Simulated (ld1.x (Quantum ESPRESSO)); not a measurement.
# Fr, TM: a sweep of the radius of the model core

Aim: generate and test one potential in full, then change the radius of the model core and see what happens to hardness, ghosts and transferability.

Program: ld1.x (Quantum ESPRESSO) 7.5. Reference atom: PBE, scalar-relativistic, spherical and spin-unpolarised. All values are calculated.

7 further runs of the same task are left out: 5 that didn't finish, 2 set aside as unsound or not needed.

## (1) The atom and the settings

The settings as typed:

```json
{"element": "francium (Fr, Z = 87)", "type": "norm-conserving Troullier–Martins (Kleinman–Bylander form)", "frozen core": "[Xe] 4f14 5d10", "valence charge": "9", "reference configuration": "6s2 6p6 7s1 7p0", "partial waves": "6s (bound): rc 2.25 bohr; 6p (bound): rc 3.05 bohr; 6d channel at 0.2 Ry: rc 2.75 bohr", "occupied shells without a wave": "7s", "local potential": "the d channel", "core correction": "a·sin(br)/r model core inside 1.64 bohr"}
```

The outer shells as boxes (Hund's rule for the drawing; the calculation is spin-unpolarised):

```
[Xe] core
4f [↑↓][↑↓][↑↓][↑↓][↑↓][↑↓][↑↓]
5d [↑↓][↑↓][↑↓][↑↓][↑↓]
6s [↑↓]
6p [↑↓][↑↓][↑↓]
7s [↑ ]
7p [  ][  ][  ]
```

An earlier all-electron run gives the scale for the radii.

All-electron outer shells of the reference configuration (PBE, scalar-relativistic, ld1.x):

```
shell  level (eV)  outermost node (bohr)  outermost maximum (bohr)
   5d      -57.62                   0.47                      0.90
   6s      -28.45                   0.88                      1.58
   6p      -12.21                   1.01                      1.93
   7s       -2.17                   2.12                      4.58
   7p       -0.61                   2.81                      7.00
   6d       -0.22                   1.29                      4.81
```

## (2) Generation of the first potential

File Fr.in:

```
 &input
   title='Fr', zed=87., rel=1, dft='PBE', iswitch=3,
   config='[Rn] 6d-2 7s1 7p0',
   nld=3, rlderiv=3.30, eminld=-4.0, emaxld=5.0, deld=0.02
 /
 &inputp
   pseudotype=2, tm=.true., lloc=2,
   nlcc=.true., rcore=1.64,
   file_pseudopw='Fr.UPF', file_wfcaegen='ae.wfc', file_wfcncgen='nc.wfc', file_beta='beta', file_chi='chi'
 /
3
6S  1  0   2.00   0.00  2.25  2.25  0.0
6P  2  1   6.00   0.00  3.05  3.05  0.0
6D  3  2  -2.00   0.20  2.75  2.75  0.0
 &test
   configts(1)='6s2 6p6 7s1 7p0'
 /
```

Command:

```bash
ld1.x < Fr.in > Fr.out
```

Output in Fr.out (without the banner and most projector matrices):

```text
     Program LD1 v.7.5
     --------------------------- All-electron run ----------------------------

     Fr
     scalar relativistic calculation

     atomic number is 87.00
     dft =PBE   lsd =0 sic =0 latt =0  beta=0.20 tr2=1.0E-14
     Exchange-correlation= PBE
                           (   1   4   3   4   0   0   0)
     mesh =1287 r(mesh) = 100.39294 a.u. xmin = -7.00 dx = 0.01250
     1 Ry =  13.60569312 eV, c = 137.03599908

     n l     nl                  e(Ry)          e(Ha)          e(eV)
     1 0     1S 1( 2.00)     -7454.2557     -3727.1278   -101420.3152
     2 0     2S 1( 2.00)     -1363.6448      -681.8224    -18553.3321
     2 1     2P 1( 6.00)     -1152.1225      -576.0612    -15675.4247
     3 0     3S 1( 2.00)      -336.3703      -168.1851     -4576.5508
     3 1     3P 1( 6.00)      -276.7859      -138.3930     -3765.8646
     4 0     4S 1( 2.00)       -81.3830       -40.6915     -1107.2723
     4 1     4P 1( 6.00)       -61.8903       -30.9452      -842.0611
     3 2     3D 1(10.00)      -220.7715      -110.3858     -3003.7498
     5 0     5S 1( 2.00)       -16.3009        -8.1504      -221.7846
     5 1     5P 1( 6.00)       -10.5502        -5.2751      -143.5433
     4 2     4D 1(10.00)       -40.8189       -20.4095      -555.3701
     6 0     6S 1( 2.00)        -2.0914        -1.0457       -28.4553
     5 2     5D 1(10.00)        -4.2350        -2.1175       -57.6198
     4 3     4F 1(14.00)       -17.9464        -8.9732      -244.1736
     6 1     6P 1( 6.00)        -0.8972        -0.4486       -12.2075
     7 0     7S 1( 1.00)        -0.1594        -0.0797        -2.1693
     7 1     7P 1( 0.00)        -0.0445        -0.0223        -0.6055

     final scf error:  1.7E-15 reached in  26 iterations

     Etot =  -48517.208602 Ry,  -24258.604301 Ha, -660110.251428 eV

     Ekin =   55907.774861 Ry,   27953.887430 Ha,  760664.027947 eV
     Encl = -121919.753412 Ry,  -60959.876706 Ha,-1658802.750553 eV
     Eh   =   18350.519882 Ry,    9175.259941 Ha,  249671.542162 eV
     Exc  =    -855.749933 Ry,    -427.874967 Ha,  -11643.070984 eV

     normalization and overlap integrals

     s(1S/1S) =  1.000000  <r> =   0.0148  <r2> =    0.0003  r(max) =   0.0090
     s(2S/2S) =  1.000000  <r> =   0.0622  <r2> =    0.0046  r(max) =   0.0528
     s(2P/2P) =  1.000000  <r> =   0.0572  <r2> =    0.0040  r(max) =   0.0443
     s(3S/3S) =  1.000000  <r> =   0.1604  <r2> =    0.0295  r(max) =   0.1491
     s(3P/3P) =  1.000000  <r> =   0.1635  <r2> =    0.0310  r(max) =   0.1491
     s(4S/4S) =  1.000000  <r> =   0.3501  <r2> =    0.1382  r(max) =   0.3317
     s(4P/4P) =  1.000000  <r> =   0.3751  <r2> =    0.1597  r(max) =   0.3531
     s(3D/3D) =  1.000000  <r> =   0.1484  <r2> =    0.0258  r(max) =   0.1220
     s(5S/5S) =  1.000000  <r> =   0.7497  <r2> =    0.6284  r(max) =   0.7023
     s(5P/5P) =  1.000000  <r> =   0.8475  <r2> =    0.8070  r(max) =   0.7859
     s(4D/4D) =  1.000000  <r> =   0.3914  <r2> =    0.1764  r(max) =   0.3576
     s(6S/6S) =  1.000000  <r> =   1.7622  <r2> =    3.4830  r(max) =   1.5826
     s(5D/5D) =  1.000000  <r> =   1.0341  <r2> =    1.2213  r(max) =   0.9018
     s(4F/4F) =  1.000000  <r> =   0.3972  <r2> =    0.1863  r(max) =   0.3156
     s(6P/6P) =  1.000000  <r> =   2.2592  <r2> =    5.7989  r(max) =   1.9330
     s(7S/7S) =  1.000000  <r> =   5.5138  <r2> =   34.7146  r(max) =   4.5795
     s(7P/7P) =  1.000000  <r> =   8.5605  <r2> =   84.0923  r(max) =   7.0048

     ------------------------ End of All-electron run ------------------------

     --------------------- Generating NC pseudopotential ---------------------

      Generating local pot.: lloc=2, matching radius rcloc =   2.7500

      Computing core charge for nlcc:

       r > 1.64 : true rho core
       r < 1.64 : rho core = a sin(br)/r    a=   4.39  b=   1.67

      Integrated core pseudo-charge :   6.26

      Wfc   6S  rcut= 2.246  Using Troullier-Martins method

      Wfc   6P  rcut= 3.032  Using Troullier-Martins method

     ------------------- End of pseudopotential generation -------------------

     [... the all-electron block is printed once more ...]


     Computing logarithmic derivative in   3.28827
     Computing logarithmic derivative in   3.28827
     Computing the partial wave expansion
     R is outside the sphere for l=    0 j= 0.00
     R is outside the sphere for l=    1 j= 0.00
       no projector for channel:   2

     ---------------------- Testing the pseudopotential ----------------------

     Fr
     scalar relativistic calculation

     atomic number is 87.00   valence charge is  9.00
     dft =PBE   lsd =0 sic =0 latt =0  beta=0.20 tr2=1.0E-14
     mesh =1287 r(mesh) = 100.39294 xmin = -7.00 dx = 0.01250

     n l     nl             e AE (Ry)        e PS (Ry)    De AE-PS (Ry)
     1 0     6S   1( 2.00)       -2.09143       -2.09143        0.00000
     2 1     6P   1( 6.00)       -0.89723       -0.89723        0.00000
     2 0     7S   1( 1.00)       -0.15944       -0.16855        0.00911  !
     3 1     7P   1( 0.00)       -0.04450       -0.04488        0.00038

     eps = 2.9E-15  iter = 12

     Etot =  -48517.208602 Ry,  -24258.604301 Ha, -660110.251428 eV
     Etotps =   -45.029507 Ry,     -22.514753 Ha,    -612.657651 eV

     Ekin =       8.699421 Ry,       4.349710 Ha,     118.361650 eV
     Encl =     -66.680554 Ry,     -33.340277 Ha,    -907.235156 eV
     Ehrt =      30.758164 Ry,      15.379082 Ha,     418.486145 eV
     Ecxc =     -13.287788 Ry,      -6.643894 Ha,    -180.789559 eV
     (Ecc =      -5.748243 Ry,      -2.874121 Ha,     -78.208830 eV)
     Epseu=      -4.518750 Ry,      -2.259375 Ha,     -61.480731 eV

     ---------------------- End of pseudopotential test ----------------------
```

Wall time 1.6 s (1 thread of Neoverse-V1, shared host). (Generation and the later configuration tests together.)

Partial waves on a coarse radial grid (AE all-electron, PS pseudo):

```csv
r (bohr),6p AE,6p PS
0.152,-0.1158,0.0101
0.305,0.2502,0.0400
0.458,-0.0824,0.0884
0.610,-0.3614,0.1525
0.762,-0.3511,0.2292
0.915,-0.1539,0.3152
1.068,0.1010,0.4054
1.220,0.3354,0.4939
1.372,0.5201,0.5758
1.525,0.6501,0.6464
1.678,0.7291,0.7001
1.830,0.7665,0.7338
1.982,0.7724,0.7465
2.135,0.7552,0.7389
2.288,0.7220,0.7138
2.440,0.6790,0.6758
2.592,0.6304,0.6295
2.745,0.5789,0.5788
2.898,0.5273,0.5273
3.050,0.4774,0.4774
3.202,0.4299,0.4299
3.355,0.3852,0.3852
3.508,0.3439,0.3439
3.660,0.3063,0.3063
3.812,0.2721,0.2721
3.965,0.2411,0.2411
```

## (3) Testing the new file in other configurations

File Fr.test.in:

```
 &input
   title='Fr', zed=87., rel=1, dft='PBE', iswitch=2,
   config='[Rn] 6d-2 7s1 7p0'
 /
 &test
   file_pseudo='Fr.UPF', nconf=6,
   configts(1)='6s2 6p6 7s1 7p0',
   configts(2)='6s2 6p6 7s0 7p0',
   configts(3)='6s2 6p6 7s0.5 7p0',
   configts(4)='6s2 6p6 7s0 7p1',
   configts(5)='6s1 6p6 7s1 7p0',
   configts(6)='6s2 6p5 7s1 7p0'
 /
```

Command:

```bash
ld1.x < Fr.test.in > Fr.test.out
```

Fr.test.out, the pseudopotential blocks:

```text
     ---------------------- Testing the pseudopotential ----------------------

     Fr
     scalar relativistic calculation

     atomic number is 87.00   valence charge is  9.00
     dft =PBE   lsd =0 sic =0 latt =0  beta=0.20 tr2=1.0E-14
     mesh =1287 r(mesh) = 100.39294 xmin = -7.00 dx = 0.01250

     n l     nl             e AE (Ry)        e PS (Ry)    De AE-PS (Ry)
     1 0     6S   1( 2.00)       -2.09143       -2.09143        0.00000
     2 1     6P   1( 6.00)       -0.89723       -0.89723        0.00000
     2 0     7S   1( 1.00)       -0.15944       -0.16855        0.00911  !
     3 1     7P   1( 0.00)       -0.04450       -0.04488        0.00038

     eps = 3.0E-15  iter = 12

     Etot =  -48517.208602 Ry,  -24258.604301 Ha, -660110.251427 eV
     Etotps =   -45.029507 Ry,     -22.514753 Ha,    -612.657651 eV

     Ekin =       8.699421 Ry,       4.349710 Ha,     118.361650 eV
     Encl =     -66.680554 Ry,     -33.340277 Ha,    -907.235156 eV
     Ehrt =      30.758164 Ry,      15.379082 Ha,     418.486145 eV
     Ecxc =     -13.287788 Ry,      -6.643894 Ha,    -180.789559 eV
     (Ecc =      -5.748243 Ry,      -2.874121 Ha,     -78.208830 eV)
     Epseu=      -4.518750 Ry,      -2.259375 Ha,     -61.480731 eV

     ---------------------- End of pseudopotential test ----------------------

     ---------------------- Testing the pseudopotential ----------------------

     Fr
     [...]
     n l     nl             e AE (Ry)        e PS (Ry)    De AE-PS (Ry)
     1 0     6S   1( 2.00)       -2.47981       -2.49926        0.01945  !
     2 1     6P   1( 6.00)       -1.27992       -1.29741        0.01750  !
     2 0     7S   1( 0.00)       -0.43689       -0.47887        0.04199  !
     3 1     7P   1( 0.00)       -0.24530       -0.29098        0.04568  !

     eps = 2.6E-16  iter =  7

     Etot =  -48516.911994 Ry,  -24258.455997 Ha, -660106.215868 eV
     Etotps =   -44.710801 Ry,     -22.355401 Ha,    -608.321442 eV
     dEtot_ae =       0.296608 Ry
     dEtot_ps =       0.318706 Ry,   Delta E=      -0.022097 Ry

     [...]
     ---------------------- End of pseudopotential test ----------------------

     ---------------------- Testing the pseudopotential ----------------------

     Fr
     [...]
     n l     nl             e AE (Ry)        e PS (Ry)    De AE-PS (Ry)
     1 0     6S   1( 2.00)       -2.27376       -2.28316        0.00939  !
     2 1     6P   1( 6.00)       -1.07753       -1.08612        0.00859  !
     2 0     7S   1( 0.50)       -0.29443       -0.31624        0.02181  !
     3 1     7P   1( 0.00)       -0.14746       -0.15989        0.01243  !

     eps = 4.1E-15  iter = 14

     Etot =  -48517.095869 Ry,  -24258.547934 Ha, -660108.717608 eV
     Etotps =   -44.908990 Ry,     -22.454495 Ha,    -611.017938 eV
     dEtot_ae =       0.112734 Ry
     dEtot_ps =       0.120517 Ry,   Delta E=      -0.007783 Ry

     [...]
     ---------------------- End of pseudopotential test ----------------------

     ---------------------- Testing the pseudopotential ----------------------

     Fr
     [...]
     n l     nl             e AE (Ry)        e PS (Ry)    De AE-PS (Ry)
     1 0     6S   1( 2.00)       -2.20047       -2.20823        0.00776  !
     2 1     6P   1( 6.00)       -1.00254       -1.00845        0.00591  !
     2 0     7S   1( 0.00)       -0.21564       -0.22942        0.01378  !
     3 1     7P   1( 1.00)       -0.09354       -0.08963       -0.00391

     eps = 7.6E-15  iter = 12

     Etot =  -48517.090508 Ry,  -24258.545254 Ha, -660108.644679 eV
     Etotps =   -44.897751 Ry,     -22.448875 Ha,    -610.865022 eV
     dEtot_ae =       0.118094 Ry
     dEtot_ps =       0.131756 Ry,   Delta E=      -0.013662 Ry

     [...]
     ---------------------- End of pseudopotential test ----------------------

     ---------------------- Testing the pseudopotential ----------------------

     Fr
     [...]
     n l     nl             e AE (Ry)        e PS (Ry)    De AE-PS (Ry)
     1 0     6S   1( 1.00)       -2.82271       -2.81063       -0.01209  !
     2 1     6P   1( 6.00)       -1.56130       -1.55309       -0.00820  !
     2 0     7S   1( 1.00)       -0.55588       -0.58655        0.03067  !
     3 1     7P   1( 0.00)       -0.33784       -0.34521        0.00738  !

     eps = 1.4E-15  iter = 12

     Etot =  -48514.760527 Ry,  -24257.380264 Ha, -660076.943670 eV
     Etotps =   -42.585638 Ry,     -21.292819 Ha,    -579.407117 eV
     dEtot_ae =       2.448075 Ry
     dEtot_ps =       2.443869 Ry,   Delta E=       0.004206 Ry

     [...]
     ---------------------- End of pseudopotential test ----------------------

     ---------------------- Testing the pseudopotential ----------------------

     Fr
     [...]
     n l     nl             e AE (Ry)        e PS (Ry)    De AE-PS (Ry)
     1 0     6S   1( 2.00)       -2.75405       -2.74672       -0.00733  !
     2 1     6P   1( 5.00)       -1.51155       -1.50793       -0.00362
     2 0     7S   1( 1.00)       -0.54849       -0.57542        0.02693  !
     3 1     7P   1( 0.00)       -0.33523       -0.34334        0.00810  !

     eps = 1.7E-15  iter = 12

     Etot =  -48516.012322 Ry,  -24258.006161 Ha, -660093.975201 eV
     Etotps =   -43.833839 Ry,     -21.916919 Ha,    -596.389760 eV
     dEtot_ae =       1.196281 Ry
     dEtot_ps =       1.195668 Ry,   Delta E=       0.000613 Ry

     [...]
     ---------------------- End of pseudopotential test ----------------------
```

Excitation and ionisation energies from 6s2 6p6 7s1 7p0, with the error of the potential.

```tsv
valence configuration	charge	ΔE all-electron (eV)	error AE − PS (meV)
6s2 6p6 7s0 7p0	+1	4.036	-301
6s2 6p6 7s0.5 7p0	+0.5	1.534	-106
6s2 6p6 7s0 7p1	0	1.607	-186
6s1 6p6 7s1 7p0	+1	33.308	+57
6s2 6p5 7s1 7p0	+1	16.276	+8.3
```

## (4) Does it scatter like the atom?

Taken from the files of the generation run. The phase is arctan(r·u′/u) with u = r·R, unwrapped, with energies in Ry. A pole is an energy at which the radial function vanishes at the test radius. The pseudo phase is shifted by a multiple of π to meet the all-electron one at the reference energy. Levels narrower than the energy grid can be missing from the poles. The last column is the largest difference on the grid between −1 and +1 Ry.

```tsv
channel	radius (bohr)	reference (Ry)	poles AE	poles PS	window around the reference with phases within 0.05 rad (Ry)	largest difference near zero (rad)
s	3.29	-2.09	-1.98, 2.84	-1.98, 1.70	below -0.2	0.566
p	3.29	-0.90	-0.53, 4.37	-0.53, 3.75	below 1.0	0.029
d	3.29	0.20	1.38	1.35	below 2.7	0.002
```

Phases (rad) along the scan:

```csv
E (Ry),s AE,s PS,p AE,p PS
-4.00,1.395,1.395,1.403,1.403
-3.52,1.376,1.376,1.389,1.389
-3.04,1.345,1.345,1.369,1.369
-2.56,1.264,1.264,1.340,1.339
-2.08,-1.374,-1.374,1.290,1.289
-1.60,-1.738,-1.739,1.167,1.166
-1.12,-1.819,-1.822,0.152,0.148
-0.64,-1.913,-1.925,-1.511,-1.512
-0.16,-2.096,-2.154,-1.689,-1.692
0.32,-2.678,-3.126,-1.794,-1.802
0.80,-3.952,-4.312,-1.933,-1.962
1.28,-4.414,-4.596,-2.270,-2.423
1.76,-4.570,-4.726,-3.458,-3.850
2.24,-4.649,-4.843,-4.280,-4.407
2.72,-4.701,-5.089,-4.503,-4.571
3.20,-4.742,-6.744,-4.600,-4.652
3.68,-4.780,-7.579,-4.657,-4.705
4.16,-4.822,-7.725,-4.697,-4.750
4.64,-4.878,-7.790,-4.731,-4.798
```

## (5) Plane-wave convergence, by spherical Bessel functions

This step uses the generator's waves and projectors in a separate script. Basis: spherical Bessel functions vanishing at 20 bohr, q² up to the cutoff; potential fixed at the reference.

All-electron valence levels (Ry): 6s -2.0914, 7s -0.1594, 6p -0.8972, 7p -0.0445. The lowest levels of each channel (Ry) by cutoff; the last column sums, over occupied levels, occupation times the distance from the level at 400 Ry. A positive value at high cutoff is not a bound level.

```csv
cutoff (Ry),s #1,s #2,p #1,p #2,d #1,f #1,Σ f·Δε (mRy)
8,-2.0158,-0.1661,-0.8938,-0.0438,-0.0152,0.0777,174.2
12,-2.0750,-0.1681,-0.8963,-0.0439,-0.0152,0.0777,38.7
21,-2.0828,-0.1683,-0.8972,-0.0440,-0.0152,0.0777,17.9
30,-2.0899,-0.1685,-0.8972,-0.0440,-0.0152,0.0777,3.1
45,-2.0911,-0.1685,-0.8972,-0.0440,-0.0152,0.0777,0.8
55,-2.0914,-0.1685,-0.8972,-0.0440,-0.0152,0.0777,0.1
400,-2.0914,-0.1685,-0.8972,-0.0440,-0.0152,0.0777,0.0
```

The sum stays within 10 mRy from 30 Ry and within 1 mRy from 45 Ry. The sum leaves out empty levels, which can need more. Ghost test: no level below the all-electron spectrum of its channel (s, p, d, f tested).

## (6) Changed: radius of the model core (bohr) = 2.24

Edit Fr.in of step 2 so:

```diff
@@ -7,3 +7,3 @@
    pseudotype=2, tm=.true., lloc=2,
-   nlcc=.true., rcore=1.64,
+   nlcc=.true., rcore=2.24,
    file_pseudopw='Fr.UPF', file_wfcaegen='ae.wfc', file_wfcncgen='nc.wfc', file_beta='beta', file_chi='chi'
```

Command:

```bash
ld1.x < Fr.in > Fr.out
```

What the program wrote to Fr.out (without the banner and most projector matrices):

```text
     Program LD1 v.7.5
     [... all-electron run as in step 2 ...]


     --------------------- Generating NC pseudopotential ---------------------

      Generating local pot.: lloc=2, matching radius rcloc =   2.7500

      Computing core charge for nlcc:

       r > 2.25 : true rho core
       r < 2.25 : rho core = a sin(br)/r    a=   0.39  b=   1.26

      Integrated core pseudo-charge :   1.78

      Wfc   6S  rcut= 2.246  Using Troullier-Martins method

      Wfc   6P  rcut= 3.032  Using Troullier-Martins method

     ------------------- End of pseudopotential generation -------------------

     [... all-electron run as in step 2 ...]


     Computing logarithmic derivative in   3.28827
     Computing logarithmic derivative in   3.28827
     Computing the partial wave expansion
     R is outside the sphere for l=    0 j= 0.00
     R is outside the sphere for l=    1 j= 0.00
       no projector for channel:   2

     ---------------------- Testing the pseudopotential ----------------------

     Fr
     scalar relativistic calculation

     atomic number is 87.00   valence charge is  9.00
     dft =PBE   lsd =0 sic =0 latt =0  beta=0.20 tr2=1.0E-14
     mesh =1287 r(mesh) = 100.39294 xmin = -7.00 dx = 0.01250

     n l     nl             e AE (Ry)        e PS (Ry)    De AE-PS (Ry)
     1 0     6S   1( 2.00)       -2.09143       -2.09143        0.00000
     2 1     6P   1( 6.00)       -0.89723       -0.89723        0.00000
     2 0     7S   1( 1.00)       -0.15944       -0.16855        0.00911  !
     3 1     7P   1( 0.00)       -0.04450       -0.04488        0.00038

     eps = 7.9E-15  iter = 10

     Etot =  -48517.208602 Ry,  -24258.604301 Ha, -660110.251428 eV
     Etotps =   -39.586098 Ry,     -19.793049 Ha,    -538.596298 eV

     Ekin =       8.699420 Ry,       4.349710 Ha,     118.361640 eV
     Encl =     -67.526101 Ry,     -33.763051 Ha,    -918.739413 eV
     Ehrt =      30.758164 Ry,      15.379082 Ha,     418.486146 eV
     Ecxc =      -6.998830 Ry,      -3.499415 Ha,     -95.223939 eV
     (Ecc =      -0.543478 Ry,      -0.271739 Ha,      -7.394402 eV)
     Epseu=      -4.518750 Ry,      -2.259375 Ha,     -61.480732 eV

     ---------------------- End of pseudopotential test ----------------------
```

It took 1.6 s on 1 thread of Neoverse-V1, shared host. This counts the later configuration tests of the new file too.

The new file went through the configuration test as well (its log is not shown).

Energies count from the reference configuration 6s2 6p6 7s1 7p0; the error is all-electron less pseudo.

| valence configuration | charge | ΔE all-electron (eV) | error AE − PS (meV) |
| --- | --- | --- | --- |
| 6s2 6p6 7s0 7p0 | +1 | 4.036 | -300 |
| 6s2 6p6 7s0.5 7p0 | +0.5 | 1.534 | -106 |
| 6s2 6p6 7s0 7p1 | 0 | 1.607 | -185 |
| 6s1 6p6 7s1 7p0 | +1 | 33.308 | +72 |
| 6s2 6p5 7s1 7p0 | +1 | 16.276 | +7.0 |

Against the first potential, the loose cutoff stays at 30 Ry, the largest test error goes from -301 to -300 meV and there is no bound ghost. The cutoff and ghost tests hold the potential at its reference, so a core or compensation setting can't move them.

## (7) All runs side by side

Cutoffs, loose and tight: the cutoffs (Ry, on a coarse ladder) from which the occupation-weighted sum of valence levels, in a spherical-Bessel basis at the reference potential, stays within 10 and 1 mRy of its value at 400 Ry; empty and scattering waves don't count. The number of plane waves in a given cell goes as the cutoff to the power 3/2; it is given for the loose cutoff, relative to the first potential. Test errors are all-electron less pseudo. The phase difference is the largest within 1 Ry of zero, over the channels with partial waves.

```csv
radius of the model core (bohr),outcome,"cutoff, loose","cutoff, tight","plane waves, relative",bound ghosts,largest test error (meV),phase difference near zero (rad)
1.64 (first),generated,30 Ry,45 Ry,1.00,none,-301,0.566
2.24,generated,30 Ry,45 Ry,1.00,none,-300,0.566
```

What this shows: The loose cutoff is 30 Ry at 1.64 and 30 Ry at 2.24. The largest test error is 301 meV at 1.64 and 300 meV at 2.24. The cutoffs concern the waves at a fixed potential, which this setting can't move; it bears on the density and its cutoff, which were not tested.

The first potential by itself. Already in the reference configuration the 7s level is off by 124 meV; it has no partial wave or projector of its own. By total energies transferability is poor: the largest error is 301 meV on 4.0 eV, for 6s2 6p6 7s0 7p0. The potential is soft on the atom at that tolerance: the looser tolerance needs 30 Ry. The slowest occupied level is 6s: taken alone it needs 35 Ry to come within 1 mRy, against 12 Ry for 7s.
